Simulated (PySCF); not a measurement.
# C3H13GeNSi: a tour of settings

Aim: see how C3H13GeNSi (`C[CH](C)[GeH2][NH][SiH3]`) answers to the choice of functional, basis, grid and SCF options, and what happens with inputs that are wrong on purpose.

The runs use PySCF 2.14.0, with density-fitted response routines of our own; the level of theory stands in each step. All values are computed, except where a source is named. Atoms count from 0, in the outputs and in this text.

## (1) The starting structure

19 atoms, charge 0, multiplicity 1; geometry from: GFN2-xTB.

Bonds of the start (Å): C0–C1 1.52, C1–C2 1.52, C1–Ge3 2.01, Ge3–N4 1.83, N4–Si5 1.73, C0–H6 1.09, C0–H7 1.09, C0–H8 1.09, C1–H9 1.10, C2–H10 1.09, C2–H11 1.09, C2–H12 1.09, Ge3–H13 1.51, Ge3–H14 1.51, N4–H15 1.01, Si5–H16 1.46, Si5–H17 1.47, Si5–H18 1.46.

## (2) Excited states and response: BP86/6-31G*

Job settings and geometry (Å):

```
{"job": {"kind": "uv", "xc": "BP86", "basis": "6-31G*", "nstates": 3, "ntriplets": 0, "tda": false}, "charge": 0, "multiplicity": 1}
C     -0.815182     1.436423    -0.501674
C     -1.157402    -0.034756    -0.306611
C     -2.574968    -0.195710     0.228240
Ge     0.167604    -0.904629     0.922466
N      1.814400    -1.170618     0.178290
Si     2.918936     0.038934    -0.377556
H     -1.504852     1.904035    -1.204235
H      0.197765     1.549563    -0.884896
H     -0.882560     1.967331     0.447158
H     -1.094347    -0.538038    -1.277883
H     -2.823954    -1.248958     0.347587
H     -3.296666     0.254135    -0.453046
H     -2.671716     0.289597     1.198184
H     -0.277390    -2.282501     1.366087
H      0.411701    -0.060366     2.148034
H      1.913942    -2.059768    -0.286661
H      4.217067    -0.630124    -0.481153
H      2.552255     0.591879    -1.693921
H      2.895562     1.102821     0.624129
```

Method: TDDFT BP86/6-31G*, vertical, gas phase, core orbitals frozen in the response.

Run with:

```sh
$ OMP_NUM_THREADS=1 python probes_run.py task.json out
```

One launch serves the whole session: the jobs run in the order shown.

Standard output:

```text
coarse grid: 66624 points
cycle   1  E = -2543.2197169959  dE = -3.641e-01  |g| = 8.922e-01  |ddm| = 3.789e+00
cycle   2  E = -2542.8574695604  dE =  3.622e-01  |g| = 1.537e+00  |ddm| = 2.189e+00
cycle   3  E = -2543.3636708198  dE = -5.062e-01  |g| = 2.406e-01  |ddm| = 1.635e+00
cycle   4  E = -2543.3765708085  dE = -1.290e-02  |g| = 5.940e-02  |ddm| = 2.644e-01
cycle   5  E = -2543.3772524994  dE = -6.817e-04  |g| = 2.667e-02  |ddm| = 9.106e-02
cycle   6  E = -2543.3774312326  dE = -1.787e-04  |g| = 7.167e-03  |ddm| = 3.384e-02
cycle   7  E = -2543.3774439905  dE = -1.276e-05  |g| = 1.102e-03  |ddm| = 8.169e-03
cycle   8  E = -2543.3774442334  dE = -2.429e-07  |g| = 2.468e-04  |ddm| = 1.438e-03
final grid: 139416 points
cycle   9  E = -2543.3773796147  dE = -1.401e-07  |g| = 3.671e-04  |ddm| = 2.963e-03
cycle  10  E = -2543.3773796684  dE = -5.372e-08  |g| = 6.183e-04  |ddm| = 8.267e-04
cycle  11  E = -2543.3773796269  dE =  4.155e-08  |g| = 1.093e-04  |ddm| = 5.688e-04
cycle  12  E = -2543.3773796467  dE = -1.989e-08  |g| = 1.629e-05  |ddm| = 1.121e-04
cycle  13  E = -2543.3773796468  dE = -7.230e-11  |g| = 4.231e-06  |ddm| = 2.183e-05
converged SCF energy = -2543.3773796468

Static polarisability (au): isotropic 87.316, principal 73.313 85.427 103.206

Singlet excitations
state   eV       nm        f      main configurations
  1   5.2708    235.2   0.00929   H->L 0.99
  2   6.2881    197.2   0.00408   H->L+1 0.95
  3   6.7319    184.2   0.00455   H->L+3 0.91
```

Wall time 22 s (1 thread of Arm Neoverse V2, shared host); peak memory 0.48 GiB.

The orbitals next to the gap, with their largest atomic shares:

```
orbital     eV                         atoms
 HOMO−3  -7.94   H16 12 %, Si5 12 %, C1 11 %
 HOMO−2  -7.75  Ge3 28 %, H13 23 %, H14 11 %
 HOMO−1  -7.02    Ge3 25 %, C1 23 %, N4 14 %
   HOMO  -5.42     N4 59 %, C1 12 %, Ge3 7 %
   LUMO  -0.27   Si5 47 %, Ge3 28 %, N4 16 %
 LUMO+1   0.74   Ge3 40 %, Si5 14 %, C1 11 %
 LUMO+2   1.26    Ge3 46 %, Si5 20 %, C1 9 %
```

With each of the 3 states as a Gaussian band of 0.4 eV half-width at 1/e, the curve within the window shown has maxima at 235 nm (ε 380), 189 nm (ε 260) L/(mol cm). Beyond the last state computed it falls off for lack of states. The curve at chosen wavelengths:

```
 nm  ε (L/mol/cm)
176           110
180           181
183           223
187           253
190           257
194           242
197           218
201           175
204           141
208           106
212            98
215           114
219           164
222           216
226           290
229           336
233           372
237           371
240           348
244           296
247           248
251           185
254           141
258            94
261            67
265            40
```

Further results of this job:

```
           property  computed
  dipole moment (D)      1.29
polarisability (Å³)     12.94
 HOMO–LUMO gap (eV)      5.14
      −ε(HOMO) (eV)      5.42
```

## (3) Ultraviolet spectrum: wB97X/def2-SVPD in dimethylsulfoxide

Settings changed since step 2:

```diff
@@ -1,2 +1,2 @@
-{"job": {"kind": "uv", "xc": "BP86", "basis": "6-31G*", "nstates": 3, "ntriplets": 0, "tda": false}, "charge": 0, "multiplicity": 1}
+{"job": {"kind": "uv", "xc": "wB97X", "basis": "def2-SVPD", "solvent": "dimethylsulfoxide", "nstates": 3, "ntriplets": 2, "tda": true, "scf": {"damp": 0.1}}, "charge": 0, "multiplicity": 1}
 C     -0.815182     1.436423    -0.501674
```

Method: TDA wB97X/def2-SVPD, vertical, IEF-PCM dimethylsulfoxide (non-equilibrium linear response), core orbitals frozen in the response.

Standard output:

```text
damping 0.10 in the first 6 cycles
final grid: 139416 points
cycle   1  E = -2542.8884253924  dE = -2.484e-01  |g| = 5.394e-01  |ddm| = 5.623e+00
cycle   2  E = -2542.9170469871  dE = -2.862e-02  |g| = 4.192e-01  |ddm| = 1.452e+00
cycle   3  E = -2542.9258379400  dE = -8.791e-03  |g| = 3.578e-01  |ddm| = 8.096e-01
cycle   4  E = -2542.9307512713  dE = -4.913e-03  |g| = 3.004e-01  |ddm| = 7.200e-01
cycle   5  E = -2542.9344449229  dE = -3.694e-03  |g| = 2.595e-01  |ddm| = 5.875e-01
cycle   6  E = -2542.9323413788  dE =  2.104e-03  |g| = 2.749e-01  |ddm| = 5.845e-01
cycle   7  E = -2542.9301590894  dE =  2.182e-03  |g| = 2.975e-01  |ddm| = 6.165e-01
cycle   8  E = -2542.9455660537  dE = -1.541e-02  |g| = 5.166e-03  |ddm| = 3.099e-01
cycle   9  E = -2542.9455686340  dE = -2.580e-06  |g| = 2.176e-03  |ddm| = 8.867e-03
cycle  10  E = -2542.9455694710  dE = -8.370e-07  |g| = 1.557e-04  |ddm| = 5.183e-03
cycle  11  E = -2542.9455694856  dE = -1.456e-08  |g| = 8.439e-05  |ddm| = 1.344e-03
cycle  12  E = -2542.9455694882  dE = -2.624e-09  |g| = 2.071e-05  |ddm| = 3.986e-04
cycle  13  E = -2542.9455694885  dE = -3.038e-10  |g| = 5.975e-06  |ddm| = 1.568e-04
converged SCF energy = -2542.9455694885

Static polarisability (au): isotropic 136.860, principal 126.432 138.785 145.364

Singlet excitations
state   eV       nm        f      main configurations
  1   6.2638    197.9   0.01052   H->L 0.83
  2   7.3150    169.5   0.00388   H->L+1 0.33, H->L+3 0.17, H->L+2 0.16
  3   7.4937    165.5   0.04545   H->L+1 0.37, H->L+4 0.26, H->L+3 0.13

Triplet excitations (Tamm-Dancoff, eV): 6.0133 7.0427
```

Wall time 46 s (1 thread of Arm Neoverse V2, shared host); peak memory 1.4 GiB.

This run: HOMO -9.14 eV, LUMO 2.05 eV; lowest singlet 6.26 eV.

## (4) Indirect couplings: CAM-B3LYP/6-31G

Job settings and geometry (Å):

```
{"job": {"kind": "j", "xc": "CAM-B3LYP", "basis": "6-31G", "scf": {"aux": "cc-pvdz-ri", "max_cycle": 92}}, "charge": 0, "multiplicity": 1}
C     -0.431231     0.759868    -0.265386
C     -0.612266    -0.018386    -0.162197
C     -1.362158    -0.103531     0.120739
Ge     0.088663    -0.478549     0.487985
N      0.959818    -0.619257     0.094315
Si     1.544117     0.020596    -0.199727
H     -0.796067     1.007235    -0.637040
H      0.104618     0.819719    -0.468110
H     -0.466874     1.040718     0.236547
H     -0.578910    -0.284622    -0.676000
H     -1.493872    -0.660699     0.183874
H     -1.743936     0.134437    -0.239661
H     -1.413338     0.153197     0.633839
H     -0.146739    -1.207443     0.722660
H      0.217790    -0.031934     1.136310
H      1.012475    -1.089617    -0.151644
H      2.230828    -0.333336    -0.254530
H      1.350143     0.313104    -0.896084
H      1.531752     0.583392     0.330164
```

Method: CAM-B3LYP/6-31G indirect spin-spin coupling, non-relativistic, gas phase.

Standard output:

```text
final grid: 139416 points
cycle   1  E = -2529.1133375209  dE =  3.379e+01  |g| = 2.227e+00  |ddm| = 7.979e+01
cycle   2  E = -2527.8479379821  dE =  1.265e+00  |g| = 3.173e+00  |ddm| = 9.344e+01
cycle   3  E = -2530.0755342399  dE = -2.228e+00  |g| = 7.396e-01  |ddm| = 8.037e+01
cycle   4  E = -2530.1453583186  dE = -6.982e-02  |g| = 2.130e-01  |ddm| = 4.094e+00
cycle   5  E = -2530.1518906100  dE = -6.532e-03  |g| = 3.122e-02  |ddm| = 1.610e+00
cycle   6  E = -2530.1521445391  dE = -2.539e-04  |g| = 1.096e-02  |ddm| = 6.111e-01
cycle   7  E = -2530.1521826142  dE = -3.808e-05  |g| = 5.361e-03  |ddm| = 1.686e-01
cycle   8  E = -2530.1521929772  dE = -1.036e-05  |g| = 1.917e-03  |ddm| = 8.921e-02
cycle   9  E = -2530.1521960842  dE = -3.107e-06  |g| = 4.501e-04  |ddm| = 6.159e-02
cycle  10  E = -2530.1521967997  dE = -7.155e-07  |g| = 2.085e-04  |ddm| = 3.673e-02
cycle  11  E = -2530.1521970150  dE = -2.152e-07  |g| = 8.955e-05  |ddm| = 2.363e-02
cycle  12  E = -2530.1521970598  dE = -4.479e-08  |g| = 4.373e-05  |ddm| = 1.204e-02
cycle  13  E = -2530.1521970652  dE = -5.435e-09  |g| = 9.634e-06  |ddm| = 4.877e-03
cycle  14  E = -2530.1521970653  dE = -9.277e-11  |g| = 2.788e-06  |ddm| = 4.515e-04
converged SCF energy = -2530.1521970653

Indirect spin-spin couplings (Hz)
  i      j    bonds     total        FC       PSO       DSO        SD
  0 C    1 C    1    133.568   138.226    -8.320     3.662         -
  0 C    2 C    2     30.769    31.878    -1.505     0.397         -
  0 C    4 N    3     -0.231    -0.245    -0.032     0.117    -0.071
  0 C    5 Si   4     -7.652    -7.598     0.230    -0.153    -0.130
  0 C    6 H    1   -171.022  -181.354    -5.329    15.661         -
  0 C    7 H    1   -190.969  -203.531    -4.329    16.891         -
  0 C    8 H    1   -164.300  -174.826    -6.230    16.757         -
  0 C    9 H    2    -12.166   -12.504    -1.825     2.163         -
  0 C   10 H    3     16.177    19.321     0.120    -3.265         -
  0 C   11 H    3     25.223    25.178    -1.193     1.238         -
  0 C   12 H    3      9.773     9.629    -1.308     1.452         -
  0 C   13 H    3    -12.595    -5.130     0.700    -8.164         -
  0 C   14 H    3     22.526    22.610    -0.303     0.219         -
  0 C   15 H    4     -3.463    -0.605     0.410    -3.268         -
  0 C   16 H    5      8.514    10.791     0.072    -2.349         -
  0 C   17 H    5     17.258    15.614    -0.615     2.259         -
  0 C   18 H    5      7.920     6.580    -0.282     1.622         -
  1 C    2 C    1    125.582   129.249    -7.237     3.570         -
  1 C    4 N    2     -0.768    -3.714     2.227     0.350     0.369
  1 C    5 Si   3      0.228     0.404    -0.234     0.165    -0.107
  1 C    6 H    2     -7.308    -8.798    -1.393     2.882         -
  1 C    7 H    2     -6.363    -7.650    -2.738     4.026         -
  1 C    8 H    2    -10.309   -12.729    -1.307     3.727         -
  1 C    9 H    1    -92.406  -120.765     4.031    24.327         -
  1 C   10 H    2     -3.819    -5.055    -2.234     3.469         -
  1 C   11 H    2     -9.807   -11.782    -0.795     2.769         -
  1 C   12 H    2    -14.145   -17.439    -0.259     3.553         -
  1 C   13 H    2     -7.379    -0.136    -1.026    -6.217         -
  1 C   14 H    2     -6.427    -0.821     0.337    -5.943         -
  1 C   15 H    3     -3.489    -0.510     0.104    -3.083         -
  1 C   16 H    4     -4.013    -1.332     0.314    -2.995         -
  1 C   17 H    4     -6.691    -7.554    -0.537     1.399         -
  1 C   18 H    4      1.153     2.470    -0.430    -0.886         -
  2 C    4 N    3     -4.944    -5.675     0.189     0.546    -0.004
  2 C    5 Si   4      5.534     4.867     0.146     0.542    -0.020
  2 C    6 H    3     17.023    17.089    -1.157     1.090         -
  2 C    7 H    3     23.179    26.078     0.197    -3.096         -
  2 C    8 H    3     12.524    12.397    -1.350     1.478         -
  2 C    9 H    2    -10.537   -10.674    -1.790     1.927         -
  2 C   10 H    1   -190.030  -200.577    -5.225    15.771         -
  2 C   11 H    1   -169.808  -179.823    -5.276    15.291         -
  2 C   12 H    1   -152.751  -162.650    -6.460    16.359         -
  2 C   13 H    3     23.723    24.222    -0.446    -0.053         -
  2 C   14 H    3      6.698     9.094    -0.070    -2.326         -
  2 C   15 H    4     -1.947     1.510     0.251    -3.708         -
  2 C   16 H    5      7.909    10.258     0.485    -2.834         -
  2 C   17 H    5     -2.394    -1.281     0.476    -1.590         -
  2 C   18 H    5      4.218     5.869     0.481    -2.132         -
  4 N    5 Si   1    -24.729   -21.712    -2.977     0.819    -0.859
  4 N    6 H    4      2.257     1.277    -0.073     1.055    -0.002
  4 N    7 H    4     -1.469    -0.716     0.292    -0.949    -0.097
  4 N    8 H    4      3.128     2.180    -0.026     1.020    -0.047
  4 N    9 H    3     -4.486    -4.086     0.113    -0.113    -0.400
  4 N   10 H    4     -2.051    -4.112     0.224     1.813     0.023
  4 N   11 H    4      0.245    -1.206    -0.133     1.582     0.003
  4 N   12 H    4      1.283    -1.025     0.031     2.225     0.051
  4 N   13 H    2     -1.623    -3.869     0.234     2.029    -0.018
  4 N   14 H    2      4.105     2.628    -0.442     2.091    -0.172
  4 N   15 H    1      8.981    29.640    -4.699   -11.219    -4.741
  4 N   16 H    2      4.295     5.594    -0.731    -0.456    -0.111
  4 N   17 H    2     -0.408     0.760    -0.906    -0.034    -0.228
  4 N   18 H    2     12.020    13.371    -0.584    -0.573    -0.193
  5 Si   6 H    5      2.218     1.422    -0.185     0.847     0.135
  5 Si   7 H    5     -9.268    -7.347     0.949    -2.992     0.123
  5 Si   8 H    5      3.150     2.543     0.438     0.122     0.047
  5 Si   9 H    4     -2.056    -3.108     0.944     0.217    -0.109
  5 Si  10 H    5      2.036     0.032    -0.249     2.237     0.016
  5 Si  11 H    5      3.406     1.705     0.013     1.682     0.007
  5 Si  12 H    5     -1.248    -2.921    -0.208     1.970    -0.089
  5 Si  13 H    3     39.407    34.936    -0.446     5.197    -0.281
  5 Si  14 H    3    -37.544   -39.211     1.231     0.611    -0.174
  5 Si  15 H    2      7.556    -4.470    10.537     0.626     0.864
  5 Si  16 H    1     75.369    71.050    13.189    -5.802    -3.068
  5 Si  17 H    1     78.139    71.298    16.116    -6.053    -3.223
  5 Si  18 H    1     59.936    51.412    17.496    -6.456    -2.517
  6 H    7 H    2     -8.352   -11.904     6.095    -2.542         -
  6 H    8 H    2    -18.625   -21.473     6.245    -3.398         -
  6 H    9 H    3     16.990    11.388    -0.222     5.824         -
  6 H   10 H    4     -0.332     7.724     3.139   -11.195         -
  6 H   11 H    4     -4.725   -12.773    -6.541    14.589         -
  6 H   12 H    4     10.195    11.550     0.081    -1.436         -
  6 H   13 H    4    -27.859    -9.317     4.190   -22.732         -
  6 H   14 H    4      0.303     8.981     3.168   -11.846         -
  6 H   15 H    5     -9.294    -0.077     2.897   -12.115         -
  6 H   16 H    6    -10.230    -2.159     1.416    -9.486         -
  6 H   17 H    6     -8.895   -11.024     0.247     1.882         -
  6 H   18 H    6     -3.191    -1.194     1.379    -3.377         -
  7 H    8 H    2     -0.209    -6.953     5.956     0.789         -
  7 H    9 H    3     18.198    10.035    -0.503     8.666         -
  7 H   10 H    4     -5.796     4.975     4.366   -15.137         -
  7 H   11 H    4     -2.313     5.024     3.068   -10.405         -
  7 H   12 H    4      2.424     9.875     3.372   -10.824         -
  7 H   13 H    4    -28.302     1.110     3.751   -33.164         -
  7 H   14 H    4      8.320     9.645    -0.558    -0.767         -
  7 H   15 H    5     -6.780     0.108    -0.008    -6.881         -
  7 H   16 H    6     11.781    21.143    -1.475    -7.887         -
  7 H   17 H    6     26.229     6.879    -6.822    26.172         -
  7 H   18 H    6     21.927     9.827    -4.688    16.788         -
  8 H    9 H    3     -1.360    10.930     5.516   -17.807         -
  8 H   10 H    4     -2.740     5.489     3.382   -11.611         -
  8 H   11 H    4     20.860    21.757    -0.088    -0.809         -
  8 H   12 H    4     13.103     1.558    -6.346    17.891         -
  8 H   13 H    4    -33.576    -8.640     3.389   -28.325         -
  8 H   14 H    4     23.310     8.330    -4.814    19.795         -
  8 H   15 H    5    -12.721     1.889     3.079   -17.689         -
  8 H   16 H    6    -10.213    -1.332     0.895    -9.776         -
  8 H   17 H    6      3.842     3.280     0.498     0.065         -
  8 H   18 H    6      9.862     3.492    -1.812     8.181         -
  9 H   10 H    3     16.563    10.229    -0.758     7.092         -
  9 H   11 H    3     13.401     8.452    -0.298     5.247         -
  9 H   12 H    3     -3.205     9.594     5.386   -18.186         -
  9 H   13 H    3     -4.204     7.888     0.937   -13.029         -
  9 H   14 H    3    -36.897    -2.504     5.707   -40.099         -
  9 H   15 H    4      3.456     2.275    -2.332     3.514         -
  9 H   16 H    5     -8.149    -0.344     0.373    -8.179         -
  9 H   17 H    5      9.373     2.661    -2.288     9.000         -
  9 H   18 H    5     -6.692    -0.469     1.298    -7.520         -
 10 H   11 H    2      1.701    -0.025     6.677    -4.950         -
 10 H   12 H    2     -9.065   -13.054     6.173    -2.184         -
 10 H   13 H    4     29.738    15.766    -4.902    18.874         -
 10 H   14 H    4    -11.260     2.359     1.927   -15.546         -
 10 H   15 H    5     -5.304     2.411     1.001    -8.715         -
 10 H   16 H    6     -8.231     0.001     1.647    -9.879         -
 10 H   17 H    6     -4.700     0.808     1.807    -7.315         -
 10 H   18 H    6     -7.477     0.782     2.316   -10.574         -
 11 H   12 H    2    -19.814   -22.011     6.461    -4.264         -
 11 H   13 H    4      2.407    10.841     3.071   -11.505         -
 11 H   14 H    4     -6.126     5.059     3.382   -14.567         -
 11 H   15 H    5     -9.235    -0.317     2.864   -11.782         -
 11 H   16 H    6    -13.109    -5.735     1.817    -9.191         -
 11 H   17 H    6     -9.380    -6.628     1.495    -4.246         -
 11 H   18 H    6     -4.864     0.389     2.181    -7.434         -
 12 H   13 H    4      8.799    11.837    -0.234    -2.804         -
 12 H   14 H    4     12.741     6.147    -2.883     9.476         -
 12 H   15 H    5    -15.063    -0.170     2.906   -17.799         -
 12 H   16 H    6     -9.610    -0.830     1.764   -10.544         -
 12 H   17 H    6     -5.921    -0.447     1.999    -7.473         -
 12 H   18 H    6     -3.284     0.452     1.191    -4.927         -
 13 H   14 H    2    -48.865    -6.772     2.690   -44.783         -
 13 H   15 H    3     22.610    19.839    -2.622     5.393         -
 13 H   16 H    4    -11.474     1.523     1.576   -14.573         -
 13 H   17 H    4    -21.368    -1.726     2.284   -21.925         -
 13 H   18 H    4    -26.146    -3.615     2.548   -25.079         -
 14 H   15 H    3    -34.843     2.775     3.716   -41.334         -
 14 H   16 H    4    -12.486    -2.150     0.400   -10.736         -
 14 H   17 H    4    -13.682    -2.208     1.009   -12.482         -
 14 H   18 H    4     13.543    -2.010    -3.690    19.243         -
 15 H   16 H    3     25.753    20.904    -1.135     5.984         -
 15 H   17 H    3     -2.232     2.755     0.171    -5.157         -
 15 H   18 H    3     -4.117    19.195     0.835   -24.147         -
 16 H   17 H    2    -13.204     3.551    -3.464   -13.291         -
 16 H   18 H    2    -34.406   -14.772    -3.328   -16.306         -
 17 H   18 H    2    -48.308   -33.111    -3.559   -11.638         -
```

It took 23 s on 1 thread of Arm Neoverse V2, shared host; peak memory 0.63 GiB.

A normal end doesn't make this result sound: all coordinates were scaled by 0.529, as when Å and bohr are mixed up; the fitting basis cc-pvdz-ri is not made for Coulomb and exchange fitting here.

(Continued in part 2 of 2.)
